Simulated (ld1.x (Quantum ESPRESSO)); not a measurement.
# Pseudopotential generation for vanadium: PAW, PBEsol

Aim: build the potential from the settings below, then test how well it stands in for the atom: other configurations, scattering, ghost states and the plane-wave cutoff that it needs.

The numbers are computed with ld1.x (Quantum ESPRESSO) 7.5 (PBEsol, scalar-relativistic, spin-unpolarised reference atom).

## Step 1: The atom and the settings

The settings as typed:

| Property | Result |
| --- | --- |
| element | vanadium (V, Z = 23) |
| type | PAW |
| frozen core | [Ne] |
| valence charge | 13 |
| reference configuration | 3s2 3p6 3d3 4s2 4p0 |
| partial waves | 3s (bound): rcut 1.22, rcutus 1.36 bohr; 4s (bound): rcut 1.22, rcutus 1.36 bohr; 3p (bound): rcut 1.92, rcutus 2.12 bohr; 4p (bound, empty): rcut 1.92, rcutus 2.12 bohr; 3d (bound): rcut 0.98, rcutus 1.36 bohr; 3d channel at 0.4 Ry: rcut 0.98, rcutus 1.36 bohr |
| local potential | all-electron potential smoothed inside 1.12 bohr (lloc = -1) |
| core correction | Bessel-smoothed model core inside 0.70 bohr |
| augmentation charge | BG, radius 1.12 bohr |

## Step 2: Generation

V.in reads:

```
 &input
   title='V', zed=23., rel=1, dft='PBESOL', iswitch=3,
   config='[Ar] 3d3 4s2 4p0',
   nld=3, rlderiv=2.30, eminld=-7.0, emaxld=5.0, deld=0.02
 /
 &inputp
   pseudotype=3, lpaw=.true., tm=.true., lloc=-1, rcloc=1.12,
   nlcc=.true., new_core_ps=.true., rcore=0.70,
   which_augfun='BG', rmatch_augfun=1.12,
   file_pseudopw='V.UPF', file_wfcaegen='ae.wfc', file_wfcncgen='nc.wfc', file_beta='beta', file_chi='chi', file_wfcusgen='us.wfc'
 /
6
3S  1  0   2.00   0.00  1.22  1.36  0.0
4S  2  0   2.00   0.00  1.22  1.36  0.0
3P  2  1   6.00   0.00  1.92  2.12  0.0
4P  3  1   0.00   0.00  1.92  2.12  0.0
3D  3  2   3.00   0.00  0.98  1.36  0.0
3D  3  2   0.00   0.40  0.98  1.36  0.0
 &test
   configts(1)='3s2 3p6 3d3 4s2 4p0'
 /
```

The run is started by

```bash
$ ld1.x < V.in > V.out
```

The output, V.out (without the banner and most projector matrices):

```text
     Program LD1 v.7.5
     --------------------------- All-electron run ----------------------------

     V
     scalar relativistic calculation

     atomic number is 23.00
     dft =PBESOL   lsd =0 sic =0 latt =0  beta=0.20 tr2=1.0E-14
     Exchange-correlation= PBESOL
                           (   1   4  10   8   0   0   0)
     mesh =1181 r(mesh) = 100.93793 a.u. xmin = -7.00 dx = 0.01250
     1 Ry =  13.60569312 eV, c = 137.03599908

     n l     nl                  e(Ry)          e(Ha)          e(eV)
     1 0     1S 1( 2.00)      -393.8337      -196.9169     -5358.3810
     2 0     2S 1( 2.00)       -44.2380       -22.1190      -601.8891
     2 1     2P 1( 6.00)       -36.9544       -18.4772      -502.7899
     3 0     3S 1( 2.00)        -5.1474        -2.5737       -70.0346
     3 1     3P 1( 6.00)        -3.2300        -1.6150       -43.9468
     3 2     3D 1( 3.00)        -0.3810        -0.1905        -5.1837
     4 0     4S 1( 2.00)        -0.3466        -0.1733        -4.7157
     4 1     4P 1( 0.00)        -0.1048        -0.0524        -1.4254

     final scf error:  4.9E-15 reached in  28 iterations

     Etot =   -1895.971570 Ry,    -947.985785 Ha,  -25796.007356 eV

     Ekin =    1913.287696 Ry,     956.643848 Ha,   26031.605244 eV
     Encl =   -4514.877961 Ry,   -2257.438980 Ha,  -61428.044020 eV
     Eh   =     793.754128 Ry,     396.877064 Ha,   10799.575083 eV
     Exc  =     -88.135434 Ry,     -44.067717 Ha,   -1199.143662 eV

     normalization and overlap integrals

     s(1S/1S) =  1.000000  <r> =   0.0665  <r2> =    0.0059  r(max) =   0.0435
     s(2S/2S) =  1.000000  <r> =   0.3085  <r2> =    0.1125  r(max) =   0.2565
     s(2P/2P) =  1.000000  <r> =   0.2743  <r2> =    0.0927  r(max) =   0.2074
     s(3S/3S) =  1.000000  <r> =   0.9493  <r2> =    1.0402  r(max) =   0.8204
     s(3P/3P) =  1.000000  <r> =   1.0173  <r2> =    1.2210  r(max) =   0.8411
     s(3D/3D) =  1.000000  <r> =   1.4493  <r2> =    2.8542  r(max) =   0.8954
     s(4S/4S) =  1.000000  <r> =   3.3373  <r2> =   12.8724  r(max) =   2.7580
     s(4P/4P) =  1.000000  <r> =   4.6680  <r2> =   25.8837  r(max) =   3.6310

     ------------------------ End of All-electron run ------------------------

     --------------------- Generating PAW atomic setup --------------------

      Generating local potential from pseudized AE potential:
      Matching radius rcloc =   1.1200

      Local pseudo, rcloc= 1.121 Estimated cut-off energy=    19.56 Ry

      Computing core charge for nlcc:

       r > 0.71 : true rho core
      Core charge pseudized with two Bessel functions
      Integrated core pseudo-charge :   2.24
      Wfc-us  3S rcutus= 1.370  Estimated cut-off energy=    27.88 Ry
      Wfc-us  4S rcutus= 1.370  Estimated cut-off energy=    53.84 Ry
      Wfc-us  3P rcutus= 2.095  Estimated cut-off energy=    19.87 Ry
      Wfc-us  4P rcutus= 2.095  Estimated cut-off energy=    37.74 Ry
      Wfc-us  3D rcutus= 1.370  Estimated cut-off energy=    60.63 Ry
      Wfc-us  3D rcutus= 1.370  Estimated cut-off energy=    64.30 Ry

     Required augmentation: BG   radius:    1.120000
     Message from routine us2paw:
     WARNING: using Bloechl style augmentation functions is not a good idea, as analytical overlap are not implemented in pwscf: use BESSEL or GAUSS instead.
     Message from routine us2paw:
     WARNING: using Bloechl style augmentation functions is not a good idea, as analytical overlap are not implemented in pwscf: use BESSEL or GAUSS instead.
     Message from routine us2paw:
     WARNING: using Bloechl style augmentation functions is not a good idea, as analytical overlap are not implemented in pwscf: use BESSEL or GAUSS instead.
     Message from routine us2paw:
     WARNING: using Bloechl style augmentation functions is not a good idea, as analytical overlap are not implemented in pwscf: use BESSEL or GAUSS instead.
     [... 1 repeated line left out ...]
     WARNING: using Bloechl style augmentation functions is not a good idea, as analytical overlap are not implemented in pwscf: use BESSEL or GAUSS instead.
     [... 1 repeated line left out ...]
     WARNING: using Bloechl style augmentation functions is not a good idea, as analytical overlap are not implemented in pwscf: use BESSEL or GAUSS instead.
     [... 1 repeated line left out ...]
     WARNING: using Bloechl style augmentation functions is not a good idea, as analytical overlap are not implemented in pwscf: use BESSEL or GAUSS instead.
     [... 1 repeated line left out ...]
     WARNING: using Bloechl style augmentation functions is not a good idea, as analytical overlap are not implemented in pwscf: use BESSEL or GAUSS instead.
     [... 1 repeated line left out ...]
     WARNING: using Bloechl style augmentation functions is not a good idea, as analytical overlap are not implemented in pwscf: use BESSEL or GAUSS instead.
     [... 1 repeated line left out ...]
     WARNING: using Bloechl style augmentation functions is not a good idea, as analytical overlap are not implemented in pwscf: use BESSEL or GAUSS instead.
     [... 1 repeated line left out ...]
     WARNING: using Bloechl style augmentation functions is not a good idea, as analytical overlap are not implemented in pwscf: use BESSEL or GAUSS instead.
     [... 1 repeated line left out ...]
     WARNING: using Bloechl style augmentation functions is not a good idea, as analytical overlap are not implemented in pwscf: use BESSEL or GAUSS instead.
     [... 1 repeated line left out ...]
     WARNING: using Bloechl style augmentation functions is not a good idea, as analytical overlap are not implemented in pwscf: use BESSEL or GAUSS instead.
     [... 1 repeated line left out ...]
     WARNING: using Bloechl style augmentation functions is not a good idea, as analytical overlap are not implemented in pwscf: use BESSEL or GAUSS instead.
     [... 1 repeated line left out ...]
     WARNING: using Bloechl style augmentation functions is not a good idea, as analytical overlap are not implemented in pwscf: use BESSEL or GAUSS instead.
     [... 1 repeated line left out ...]
     WARNING: using Bloechl style augmentation functions is not a good idea, as analytical overlap are not implemented in pwscf: use BESSEL or GAUSS instead.
     [... 1 repeated line left out ...]
     WARNING: using Bloechl style augmentation functions is not a good idea, as analytical overlap are not implemented in pwscf: use BESSEL or GAUSS instead.
     [... 1 repeated line left out ...]
     WARNING: using Bloechl style augmentation functions is not a good idea, as analytical overlap are not implemented in pwscf: use BESSEL or GAUSS instead.
     [... 1 repeated line left out ...]
     WARNING: using Bloechl style augmentation functions is not a good idea, as analytical overlap are not implemented in pwscf: use BESSEL or GAUSS instead.
     [... 1 repeated line left out ...]
     WARNING: using Bloechl style augmentation functions is not a good idea, as analytical overlap are not implemented in pwscf: use BESSEL or GAUSS instead.
     [... 1 repeated line left out ...]
     WARNING: using Bloechl style augmentation functions is not a good idea, as analytical overlap are not implemented in pwscf: use BESSEL or GAUSS instead.
     [... 1 repeated line left out ...]
     WARNING: using Bloechl style augmentation functions is not a good idea, as analytical overlap are not implemented in pwscf: use BESSEL or GAUSS instead.
     [... 1 repeated line left out ...]
     WARNING: using Bloechl style augmentation functions is not a good idea, as analytical overlap are not implemented in pwscf: use BESSEL or GAUSS instead.
     [... 1 repeated line left out ...]
     WARNING: using Bloechl style augmentation functions is not a good idea, as analytical overlap are not implemented in pwscf: use BESSEL or GAUSS instead.
     [... 1 repeated line left out ...]
     WARNING: using Bloechl style augmentation functions is not a good idea, as analytical overlap are not implemented in pwscf: use BESSEL or GAUSS instead.
     [... 1 repeated line left out ...]
     WARNING: using Bloechl style augmentation functions is not a good idea, as analytical overlap are not implemented in pwscf: use BESSEL or GAUSS instead.
     Gaussians generated with zeta:    24.666300

     Estimated PAW energy = -211.342320 Ryd

     The PAW screened D coefficients
    10.29506     3.26537     0.00000     0.00000     0.00000     0.00000
     3.26537     1.00621     0.00000     0.00000     0.00000     0.00000
     0.00000     0.00000    -2.04428     0.90214     0.00000     0.00000
     0.00000     0.00000     0.90214     0.65460     0.00000     0.00000
     0.00000     0.00000     0.00000     0.00000    -0.79873    -0.52718
     0.00000     0.00000     0.00000     0.00000    -0.52718    -0.34058

     The PAW descreened D coefficients (US)
    -4.16615    -1.84436     0.00000     0.00000     0.00000     0.00000
    -1.84436    -0.76868     0.00000     0.00000     0.00000     0.00000
     0.00000     0.00000    24.10025    -4.94685     0.00000     0.00000
     0.00000     0.00000    -4.94685    -8.46254     0.00000     0.00000
     0.00000     0.00000     0.00000     0.00000     6.43141     4.80231
     0.00000     0.00000     0.00000     0.00000     4.80231     3.58130

     ------------------- End of pseudopotential generation -------------------

     [... the all-electron block is printed once more ...]


     Computing logarithmic derivative in   2.30084
     Computing logarithmic derivative in   2.30084
     Computing the partial wave expansion
     R is outside the sphere for l=    0 j= 0.00
     R is outside the sphere for l=    0 j= 0.00
     R is outside the sphere for l=    1 j= 0.00
     R is outside the sphere for l=    1 j= 0.00
     R is outside the sphere for l=    2 j= 0.00
     R is outside the sphere for l=    2 j= 0.00

     ---------------------- Testing the pseudopotential ----------------------

     V
     scalar relativistic calculation

     atomic number is 23.00   valence charge is 13.00
     dft = SLA  PW   PSX  PSC   lsd =0 sic =0 latt =0  beta=0.20 tr2=1.0E-14
     mesh =1181 r(mesh) = 100.93793 xmin = -7.00 dx = 0.01250

     n l     nl             e AE (Ry)        e PS (Ry)    De AE-PS (Ry)
     1 0     3S   1( 2.00)       -5.14744       -5.14524       -0.00221
     2 1     3P   1( 6.00)       -3.23003       -3.22766       -0.00237
     3 2     3D   1( 3.00)       -0.38100       -0.37933       -0.00167
     2 0     4S   1( 2.00)       -0.34660       -0.34681        0.00021
     3 1     4P   1( 0.00)       -0.10476       -0.10485        0.00009

     eps = 5.9E-15  iter = 29

     Etot =   -1895.971570 Ry,    -947.985785 Ha,  -25796.007356 eV
     Etotps =  -211.342314 Ry,    -105.671157 Ha,   -2875.458668 eV

     Ekin =     166.814893 Ry,      83.407447 Ha,    2269.632249 eV
     Encl =    -406.468573 Ry,    -203.234287 Ha,   -5530.286672 eV
     Ehrt =     116.463371 Ry,      58.231686 Ha,    1584.564888 eV
     Ecxc =     -88.152005 Ry,     -44.076003 Ha,   -1199.369132 eV
     (Ecc =      -5.229515 Ry,      -2.614757 Ha,     -71.151174 eV)

     ---------------------- End of pseudopotential test ----------------------
```

Wall time 1.2 s (1 thread of Neoverse-V2, shared host). This counts the later configuration tests of the new file too.

Partial waves on a coarse radial grid (AE all-electron, PS pseudo):

```
r (bohr)    4s AE    4s PS    4p AE    4p PS
   0.106   0.0445  -0.1256  -0.0899   0.0258
   0.212   0.1593  -0.2369  -0.0948   0.0990
   0.318   0.0711  -0.3219  -0.0190   0.2070
   0.424  -0.0757  -0.3732   0.0697   0.3317
   0.530  -0.1936  -0.3881   0.1377   0.4525
   0.636  -0.2554  -0.3692   0.1756   0.5495
   0.742  -0.2629  -0.3223   0.1853   0.6077
   0.848  -0.2287  -0.2554   0.1726   0.6183
   0.954  -0.1668  -0.1763   0.1440   0.5805
   1.060  -0.0893  -0.0913   0.1052   0.5007
   1.166  -0.0051  -0.0050   0.0605   0.3908
   1.272   0.0796   0.0797   0.0130   0.2656
   1.378   0.1607   0.1607  -0.0350   0.1398
   1.484   0.2358   0.2358  -0.0820   0.0253
   1.590   0.3036   0.3036  -0.1271  -0.0707
   1.696   0.3635   0.3635  -0.1696  -0.1457
   1.802   0.4154   0.4154  -0.2094  -0.2022
   1.908   0.4597   0.4597  -0.2461  -0.2450
   2.014   0.4968   0.4968  -0.2799  -0.2798
   2.120   0.5273   0.5273  -0.3107  -0.3107
   2.226   0.5516   0.5516  -0.3386  -0.3386
   2.332   0.5704   0.5704  -0.3638  -0.3638
   2.438   0.5843   0.5843  -0.3862  -0.3862
   2.544   0.5936   0.5936  -0.4061  -0.4061
   2.650   0.5989   0.5989  -0.4236  -0.4236
   2.756   0.6006   0.6006  -0.4388  -0.4388
```

## Step 3: Transferability test

V.test.in reads:

```
 &input
   title='V', zed=23., rel=1, dft='PBESOL', iswitch=2,
   config='[Ar] 3d3 4s2 4p0'
 /
 &test
   file_pseudo='V.UPF', nconf=8,
   configts(1)='3s2 3p6 3d3 4s2 4p0',
   configts(2)='3s2 3p6 3d3 4s1 4p0',
   configts(3)='3s2 3p6 3d3 4s0 4p0',
   configts(4)='3s2 3p6 3d2 4s0 4p0',
   configts(5)='3s2 3p6 3d4 4s1 4p0',
   configts(6)='3s2 3p6 3d3 4s1.5 4p0',
   configts(7)='3s2 3p6 3d2 4s2 4p0',
   configts(8)='3s2 3p6 3d3 4s0 4p2'
 /
```

The run is started by

```bash
$ ld1.x < V.test.in > V.test.out
```

V.test.out, the pseudopotential blocks:

```text
     ---------------------- Testing the pseudopotential ----------------------

     V
     scalar relativistic calculation

     atomic number is 23.00   valence charge is 13.00
     dft =SLA  PW   PSX  PSC   lsd =0 sic =0 latt =0  beta=0.20 tr2=1.0E-14
     mesh =1181 r(mesh) = 100.93793 xmin = -7.00 dx = 0.01250

     n l     nl             e AE (Ry)        e PS (Ry)    De AE-PS (Ry)
     1 0     3S   1( 2.00)       -5.14744       -5.14524       -0.00221
     2 1     3P   1( 6.00)       -3.23003       -3.22766       -0.00237
     3 2     3D   1( 3.00)       -0.38100       -0.37933       -0.00167
     2 0     4S   1( 2.00)       -0.34660       -0.34681        0.00021
     3 1     4P   1( 0.00)       -0.10476       -0.10485        0.00009

     eps = 2.0E-15  iter = 30

     Etot =   -1895.971570 Ry,    -947.985785 Ha,  -25796.007356 eV
     Etotps =  -211.342315 Ry,    -105.671157 Ha,   -2875.458675 eV

     Ekin =     166.814873 Ry,      83.407437 Ha,    2269.631971 eV
     Encl =    -406.468553 Ry,    -203.234277 Ha,   -5530.286397 eV
     Ehrt =     116.463370 Ry,      58.231685 Ha,    1584.564868 eV
     Ecxc =     -88.152004 Ry,     -44.076002 Ha,   -1199.369117 eV
     (Ecc =      -5.229515 Ry,      -2.614757 Ha,     -71.151174 eV)

     ---------------------- End of pseudopotential test ----------------------
```

7 tests gave no usable energy difference (3s2 3p6 3d3 4s1 4p0; 3s2 3p6 3d3 4s0 4p0; 3s2 3p6 3d2 4s0 4p0; 3s2 3p6 3d4 4s1 4p0; others); the test run stopped with "negative rho".

## Step 4: Logarithmic derivatives

Taken from the files of the generation run. The phase is arctan(r·u′/u) with u = r·R, unwrapped, with energies in Ry. A pole is an energy at which the radial function vanishes at the test radius. The pseudo phase is shifted by a multiple of π to meet the all-electron one at the reference energy. Levels narrower than the energy grid can be missing from the poles. Left out: s, p, where the overlap operator is not positive , so their phases aren't trusted. The last column is the largest difference on the grid between −1 and +1 Ry.

| channel | radius (bohr) | reference (Ry) | poles AE | poles PS | window around the reference with phases within 0.05 rad (Ry) | largest difference near zero (rad) |
| --- | --- | --- | --- | --- | --- | --- |
| d | 2.30 | -0.38 | 0.01 | 0.01 | the whole range | 0.011 |

Phases (rad) along the scan:

```
E (Ry)    d AE    d PS
 -7.00   1.407   1.407
 -6.48   1.401   1.401
 -5.96   1.393   1.393
 -5.44   1.385   1.385
 -4.92   1.375   1.375
 -4.40   1.364   1.364
 -3.88   1.350   1.350
 -3.36   1.333   1.333
 -2.84   1.310   1.310
 -2.32   1.279   1.279
 -1.80   1.229   1.229
 -1.28   1.130   1.130
 -0.76   0.743   0.745
 -0.24  -1.315  -1.311
  0.28  -1.697  -1.696
  0.80  -1.838  -1.838
  1.32  -1.978  -1.978
  1.84  -2.208  -2.207
  2.36  -2.741  -2.740
  2.88  -3.680  -3.680
  3.40  -4.213  -4.214
  3.92  -4.431  -4.432
  4.44  -4.544  -4.545
  4.96  -4.614  -4.615
```

## Step 5: Plane-wave convergence, by spherical Bessel functions

A separate test, outside the generator: the pseudo-atom's Hamiltonian at the reference potential is diagonalised in spherical Bessel functions j_l(qr) that vanish at 20 bohr, with q² up to the cutoff.

No cutoffs are read. The overlap operator is not positive in s, p (lowest eigenvalue -1.937), so the test is not defined there. The ghost test is not conclusive.

## Step 6: Summary of results

| quantity | value |
| --- | --- |
| cutoffs | not determined |
| bound ghosts | not determined |
| largest miss of a reference level | 32 meV (3p) |
| configuration tests | no usable energy difference |
| largest phase difference near zero energy, channels read | 0.011 rad |
| lowest eigenvalue of the overlap (Bessel basis) | -1.937 (p) |

The overlap operator is not positive definite in s, p, so a plane-wave run would break down once the basis is large enough. Already in the reference configuration the 3p level is off by 32 meV. The test run broke off, so later configurations gave nothing; no test gave an energy difference. No cutoffs are read. Ghosts could not be judged. Near zero energy the phases of the channels with partial waves that could be evaluated agree within 0.011 rad. These are tests on the free atom; a crystal test is still owed.
